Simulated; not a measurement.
# Cl2GeH2N: atomisation energy

Wanted for Cl2GeH2N: an atomisation energy.

Program: an electronic-structure code through its Python package. Level of theory: B3LYP/def2-TZVP. These are calculated values, not measurements.

**1. The structure**

Bond lengths: N1–Ge2 1.814 Å, Ge2–Cl3 2.135 Å, Ge2–Cl4 2.133 Å, N1–H5 1.027 Å, N1–H6 1.040 Å. Angles: N1–Ge2–Cl3 108.0°, N1–Ge2–Cl4 110.2°, Cl3–Ge2–Cl4 107.5°, Ge2–N1–H5 110.6°, Ge2–N1–H6 111.6°, H5–N1–H6 106.3°.

The script reads cl2geh2n.xyz:

```xyz
6

N    -0.47510    0.99520   -0.01660
Ge   -0.28000   -0.73970    0.47770
Cl    1.80210   -1.11450    0.76160
Cl   -0.95810   -2.03070   -1.07900
H    -0.09270    1.62130    0.70260
H     0.04600    1.20420   -0.89250
```

**2. The script**

Contents of cl2geh2n_tae.py:

```python
"""Atomisation energy of Cl2GeH2N at the given geometry."""

from collections import Counter

import dft as az


def single_point(molecule, charge=0, unpaired=0):
    calc = molecule.calculation().basis(gaussian="def2-TZVP").functional("b3lyp")
    if charge:
        calc = calc.charge(charge)
    if unpaired:
        calc = calc.spin("collinear", total=unpaired)
    report = calc.run().report
    if report["published_state_doubts"]:
        print("  doubts:", report["published_state_doubts"])
    return report["free_energy_ev"]

molecule = az.Crystal.molecule_from_extxyz("cl2geh2n.xyz")

# unpaired electrons of the ground-state atoms
unpaired = {"N": 3, "Ge": 2, "Cl": 1, "H": 1}
counts = Counter(site.symbol for site in molecule.cartesian_sites)
atom_energy = {s: single_point(az.Crystal.molecule().atom(s, (0, 0, 0)), 0, unpaired[s]) for s in counts}
whole = single_point(molecule, 0, 1)
for s, e in atom_energy.items():
    print(f"{s:2s} x{counts[s]}  {e:14.5f} eV")
print(f"Cl2GeH2N: {whole:.5f} eV")
split = sum(counts[s] * e for s, e in atom_energy.items()) - whole
print(f"atomisation energy (no zero-point term): {23.060548 * split:.1f} kcal/mol, {split / sum(counts.values()):.3f} eV an atom")
```

**3. What the engine is handed**

The engine receives this input (first run):

```yaml
crystal:
  periodic: [false, false, false]
  atoms:
    - { symbol: "N", position_ang: [0.0, 0.0, 0.0] }
basis:
  gaussian:
    orbitals: def2-TZVP
hamiltonian:
  xc: b3lyp
magnetization:
  spin_polarized: true
  initial_magnetization: 3.0
```

**4. Launch**

Run with:

```console
python cl2geh2n_tae.py
```

Standard output:

```text
N  x1     -1485.84985 eV
Ge x1    -56517.10064 eV
Cl x2    -12521.78118 eV
H  x2       -13.66431 eV
Cl2GeH2N: -83091.41775 eV
atomisation energy (no zero-point term): 405.3 kcal/mol, 2.929 eV an atom
```

Wall time 17 s (1 thread of Arm Neoverse V1, shared host); peak memory 0.6 GiB.

**5. What changed from run to run**

The engine's inputs for some of the other runs:

Run 3, against run 1:

```diff
@@ -4 +4 @@
-    - { symbol: "N", position_ang: [0.0, 0.0, 0.0] }
+    - { symbol: Cl, position_ang: [0.0, 0.0, 0.0] }
@@ -12 +12 @@
-  initial_magnetization: 3.0
+  initial_magnetization: 1.0
```

Run 4, against run 1:

```diff
@@ -4 +4 @@
-    - { symbol: "N", position_ang: [0.0, 0.0, 0.0] }
+    - { symbol: H, position_ang: [0.0, 0.0, 0.0] }
@@ -12 +12 @@
-  initial_magnetization: 3.0
+  initial_magnetization: 1.0
```

Run 5, against run 1:

```diff
@@ -4 +4,6 @@
-    - { symbol: "N", position_ang: [0.0, 0.0, 0.0] }
+    - { symbol: "N", position_ang: [-0.4751, 0.9952, -0.0166] }
+    - { symbol: Ge, position_ang: [-0.28, -0.7397, 0.4777] }
+    - { symbol: Cl, position_ang: [1.8021, -1.1145, 0.7616] }
+    - { symbol: Cl, position_ang: [-0.9581, -2.0307, -1.079] }
+    - { symbol: H, position_ang: [-0.0927, 1.6213, 0.7026] }
+    - { symbol: H, position_ang: [0.046, 1.2042, -0.8925] }
@@ -12 +17 @@
-  initial_magnetization: 3.0
+  initial_magnetization: 1.0
```

**6. What each run gave**

From the records of these 5 runs:

```tsv
run	system	unpaired or total moment	energy (eV)	<S²>	SCF cycles	CPU time (s)
1	N	3	-1485.8499	3.75	11	0.18
2	Ge	2	-56517.1006	2.00	24	1.1
3	Cl	1	-12521.7812	0.75	12	0.3
4	H	1	-13.6643	0.75	8	0.06
5	Cl2GeH2N	1	-83091.4178	0.75	20	15
```

Totals carry meaning only in balanced differences at one level of theory.

**7. Outcome**

| quantity | value |
| --- | --- |
| atomisation energy, no zero point | 405.3 kcal/mol |
| runs compared | 5 |

What this shows: Zero-point motion and spin-orbit terms of the atoms are left out, and both would lower it. 405.3 kcal/mol from the electronic energies, without the zero-point term. Reading the output:
- The geometry is a force-field or estimated start, not a minimum of this method, and the basis set is short of its limit. All parts are taken at fixed geometry, without zero-point energy.
- The species is open-shell (spin multiplicity 2).
- b3lyp holds the VWN-RPA fit, as in Gaussian; the form of ORCA and Turbomole is b3lyp5.
